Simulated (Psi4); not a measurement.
# SnNH4F (SMILES [NH2][SnH2][F]) at BLYP/def2-SVP (core potential)

What is the vertical singlet–triplet gap of SnNH4F at BLYP/def2-SVP (core potential)? 

Program for the calculation: Psi4 1.11.

8 further runs of the same task are left out: 8 that didn't finish. Runs told in other sessions of the task aren't counted.

## Step 1: Starting point

SnNH4F: 7 atoms, total charge 0, spin state singlet. SMILES: `[NH2][SnH2][F]`. Geometry: relaxed at PBE0-D4/def2-TZVP. This is one conformer, not always the lowest.

Bond lengths: N1–Sn2 1.995 Å, Sn2–F3 1.926 Å, N1–H4 1.008 Å, N1–H5 1.008 Å, Sn2–H6 1.699 Å, Sn2–H7 1.699 Å. Angles: N1–Sn2–F3 105.2°, N1–Sn2–H6 111.6°, N1–Sn2–H7 111.8°, F3–Sn2–H6 103.8°, F3–Sn2–H7 103.8°, Sn2–N1–H4 117.7°, Sn2–N1–H5 117.8°, H6–Sn2–H7 119.0°, H4–N1–H5 110.3°.

## Step 2: Energy and forces at BLYP/def2-SVP (core potential)

run.py

```python
import numpy as np
from ase.calculators.psi4 import Psi4
from ase import Atoms

mol = Atoms(['N', 'Sn', 'F', 'H', 'H', 'H', 'H'], positions=[
    [-0.824600, 0.088300, -0.943000],
    [0.497700, -0.065100, 0.542900],
    [0.233900, -1.827500, 1.272400],
    [-1.584200, 0.741400, -0.829600],
    [-0.469500, 0.125500, -1.885700],
    [0.113100, 0.971100, 1.833800],
    [2.094900, -0.101800, -0.036600],
])
calc = Psi4(atoms=mol, method='blyp', basis='def2-SVP', memory='2200MB', num_threads=1, charge=0, multiplicity=1, label='fh4nsn', reference='rks')
calc.psi4.set_options({'puream': True, 'e_convergence': 1e-09, 'd_convergence': 1e-08, 'scf_type': 'pk', 'dft_radial_points': 99, 'dft_spherical_points': 590})
mol.calc = calc

forces = mol.get_forces()
print(f'energy: {mol.get_potential_energy():.6f} eV')
print('forces / eV A^-1')
print(np.round(forces, 5))
```

Run with:

```bash
$ python run.py
```

fh4nsn.dat:

```text
[...]
    !!!  WARNING: ECP capability is in beta. Please check occupations closely.  !!!
[...]
  Running in c1 symmetry.
[...]
  Nuclear repulsion =  145.283382765587589
[...]
  Multiplicity = 1
[...]
  Nalpha       = 21
  Nbeta        = 21
[...]
    Number of basis functions: 74
[...]
   @RKS iter   1:  -370.62324814403718   -1.10955e+00   1.40331e-02 DIIS/ADIIS
[...]
   @RKS iter  12:  -371.08498247804403   -1.08002e-12   3.64398e-09 DIIS
[...]
    Orbital Energies [Eh]
    ---------------------
    Doubly Occupied:
       1A    -24.217640     2A    -14.005916     3A     -4.909762
       4A     -3.289979     5A     -3.288653     6A     -3.288279
       7A     -0.999762     8A     -0.956258     9A     -0.952564
      10A     -0.949137    11A     -0.948726    12A     -0.913802
      13A     -0.739702    14A     -0.467285    15A     -0.430680
      16A     -0.335420    17A     -0.319076    18A     -0.316555
      19A     -0.274771    20A     -0.266861    21A     -0.211372
[...]
  @RKS Final Energy:  -371.08498247804403
   => Energetics <=
    Nuclear Repulsion Energy =            145.2833827655875893
    One-Electron Energy =                -882.3937950853222674
    Two-Electron Energy =                 402.9051904064527889
    DFT Exchange-Correlation Energy =     -36.8797605647621438
    Empirical Dispersion Energy =           0.0000000000000000
    VV10 Nonlocal Energy =                  0.0000000000000000
    Total Energy =                       -371.0849824780440258
[...]
 Multipole Moments:
 ------------------------------------------------------------------------------------
     Multipole            Electronic (a.u.)      Nuclear  (a.u.)        Total (a.u.)
 ------------------------------------------------------------------------------------
 L = 1.  Multiply by 2.5417464519 to convert [e a0] to [Debye]
 Dipole X            :         12.6992467          -12.6133992            0.0858475
 Dipole Y            :         10.5884030           -9.3422708            1.2461322
 Dipole Z            :          7.3726098           -7.9986764           -0.6260666
 Magnitude           :                                                    1.3972024
[...]
  -Total Gradient:
     Atom            X                  Y                   Z
    ------   -----------------  -----------------  -----------------
       1        0.006829365083     0.006608632461     0.003214872392
       2       -0.010397729808    -0.013531973763    -0.003237954319
       3        0.003144699028     0.021721255628    -0.009116519214
       4        0.010991110245    -0.008753407709    -0.001455577824
       5       -0.004676772089    -0.000145038964     0.013435735687
       6        0.001803425979    -0.005487487888    -0.005972993623
       7       -0.007744529154    -0.000321070147     0.003023289140
[...]
```

On the terminal:

```text
energy: -10097.736706 eV
forces / eV A^-1
[[-0.35118 -0.33983 -0.16532]
 [ 0.53467  0.69584  0.1665 ]
 [-0.16171 -1.11695  0.46879]
 [-0.56519  0.45012  0.07485]
 [ 0.24049  0.00746 -0.69089]
 [-0.09274  0.28218  0.30714]
 [ 0.39824  0.01651 -0.15546]]
```

Wall time 21 s (1 thread of Intel Xeon Platinum 8259CL at 2.50GHz (Skylake/Cascade Lake), shared host); peak memory 0.97 GiB.

## Step 3: The triplet at the same level

run.py

```python
import psi4

psi4.set_memory('2200 MB')
psi4.set_num_threads(1)
psi4.set_output_file('output.dat', False)

molecule = psi4.geometry("""
0 3
N     -1.55826816     0.16686282    -1.78201174
Sn     0.94051669    -0.12302117     1.02593231
F      0.44200694    -3.45347449     2.40448752
H     -2.99370413     1.40104295    -1.56771679
H     -0.88722642     0.23716063    -3.56345655
H      0.21372802     1.83511304     3.46537977
H      3.95878726    -0.19237412    -0.06916398
units bohr
symmetry c1
""")

psi4.set_options({
    'reference': 'uks',
    'puream': True,
    'e_convergence': 1e-09,
    'd_convergence': 1e-08,
    'scf_type': 'pk',
    'dft_radial_points': 99,
    'dft_spherical_points': 590,
    'maxiter': 100,
})

e_tot, wfn = psi4.gradient('blyp/def2-SVP', return_wfn=True)
psi4.oeprop(wfn, 'LOWDIN_CHARGES', 'QUADRUPOLE', 'MAYER_INDICES', title='BLYP')
print('gradient / Eh bohr^-1')
print(e_tot.np.round(6))
print(f'energy = {wfn.energy():.10f} Eh')
for k, v in sorted(psi4.core.scalar_variables().items()):
    print(f'{k:45s} {v:18.10f}')
```

Run with:

```bash
$ python run.py
```

output.dat, cut to the lines that bear on the results:

```text
[...]
    !!!  WARNING: ECP capability is in beta. Please check occupations closely.  !!!
[...]
  Running in c1 symmetry.
[...]
  Nuclear repulsion =  145.283382864976971
[...]
  Multiplicity = 3
[...]
  Nalpha       = 22
  Nbeta        = 20
[...]
    Number of basis functions: 74
[...]
   @UKS iter   1:  -370.30754664716267   -7.42885e-01   1.47422e-02 ADIIS/DIIS
[...]
   @UKS iter  18:  -370.89023283655939   -4.14957e-12   8.93970e-09 DIIS
[...]
   @S^2 Observed:                2.002938461E+00
[...]
  @UKS Final Energy:  -370.89023283655939
   => Energetics <=
    Nuclear Repulsion Energy =            145.2833828649769714
    One-Electron Energy =                -881.4129833904644329
    Two-Electron Energy =                 402.0850355647534116
    DFT Exchange-Correlation Energy =     -36.8456678758253133
    Empirical Dispersion Energy =           0.0000000000000000
    VV10 Nonlocal Energy =                  0.0000000000000000
    Total Energy =                       -370.8902328365593917
  UHF NO Occupations:
  HONO-2 :   20  A 1.9993889
  HONO-1 :   21  A 1.0000000
[...]
  -Total Gradient:
     Atom            X                  Y                   Z
    ------   -----------------  -----------------  -----------------
       1        0.041443671278     0.007291627574     0.039471557070
       2       -0.047246535169    -0.005440595888    -0.047260847089
       3        0.000967573232     0.030208842851    -0.016240232795
       4        0.041886171012    -0.024339463097    -0.000342560584
       5       -0.008633136429     0.003703703560     0.047539061635
       6       -0.001455076587    -0.012490779032    -0.023621970964
       7       -0.027014225281     0.001157920224     0.000344390643
[...]
 Multipole Moments:
 ------------------------------------------------------------------------------------
     Multipole            Electronic (a.u.)      Nuclear  (a.u.)        Total (a.u.)
 ------------------------------------------------------------------------------------
[...]
```

The script printed:

```text
gradient / Eh bohr^-1
[[ 0.041444  0.007292  0.039472]
 [-0.047247 -0.005441 -0.047261]
 [ 0.000968  0.030209 -0.01624 ]
 [ 0.041886 -0.024339 -0.000343]
 [-0.008633  0.003704  0.047539]
 [-0.001455 -0.012491 -0.023622]
 [-0.027014  0.001158  0.000344]]
energy = -370.8902328366 Eh
CURRENT ENERGY                                   -370.8902328366
CURRENT REFERENCE ENERGY                         -370.8902328366
DD SOLVATION ENERGY                                 0.0000000000
DFT FUNCTIONAL TOTAL ENERGY                      -370.8902328366
DFT TOTAL ENERGY                                 -370.8902328366
DFT VV10 ENERGY                                     0.0000000000
DFT XC ENERGY                                     -36.8456678758
GRID ELECTRONS ALPHA                               21.9999961704
GRID ELECTRONS BETA                                19.9999965276
GRID ELECTRONS TOTAL                               41.9999926980
NUCLEAR REPULSION ENERGY                          145.2833828650
ONE-ELECTRON ENERGY                              -881.4129833905
PCM POLARIZATION ENERGY                             0.0000000000
PE ENERGY                                           0.0000000000
SCF ITERATION ENERGY                             -370.8902328366
SCF ITERATIONS                                     18.0000000000
SCF TOTAL ENERGY                                 -370.8902328366
TWO-ELECTRON ENERGY                               402.0850355648
XC GRID RADIAL POINTS                              99.0000000000
XC GRID SPHERICAL POINTS                          590.0000000000
XC GRID TOTAL POINTS                           390090.0000000000
```

Wall time 38 s (1 thread of Intel Xeon Platinum 8259CL at 2.50GHz (Skylake/Cascade Lake), shared host); peak memory 0.96 GiB.

## Step 4: What came out

Level: BLYP/def2-SVP (core potential).

| quantity | value |
| --- | --- |
| singlet: total energy | -371.08498 Eh |
| singlet: dipole moment | 3.55 D |
| singlet: HOMO energy | -5.75 eV |
| singlet: LUMO energy | -0.70 eV |
| singlet: HOMO–LUMO gap | 5.06 eV |
| singlet: largest force on an atom | 1.222 eV/Å |
| triplet: total energy | -370.89023 Eh |
| triplet: dipole moment | 3.27 D |
| triplet: HOMO energy (highest over α and β) | -1.54 eV |
| triplet: ⟨S²⟩ | 2.003 |
| triplet: largest force on an atom | 3.448 eV/Å |
| vertical energy of the triplet above the singlet | 5.299 eV |

**Reading.** At this shape the triplet lies 5.30 eV (122 kcal/mol) above the singlet. The largest force (singlet) is 1.22 eV/Å: the shape isn't a stationary point for this species at this level.
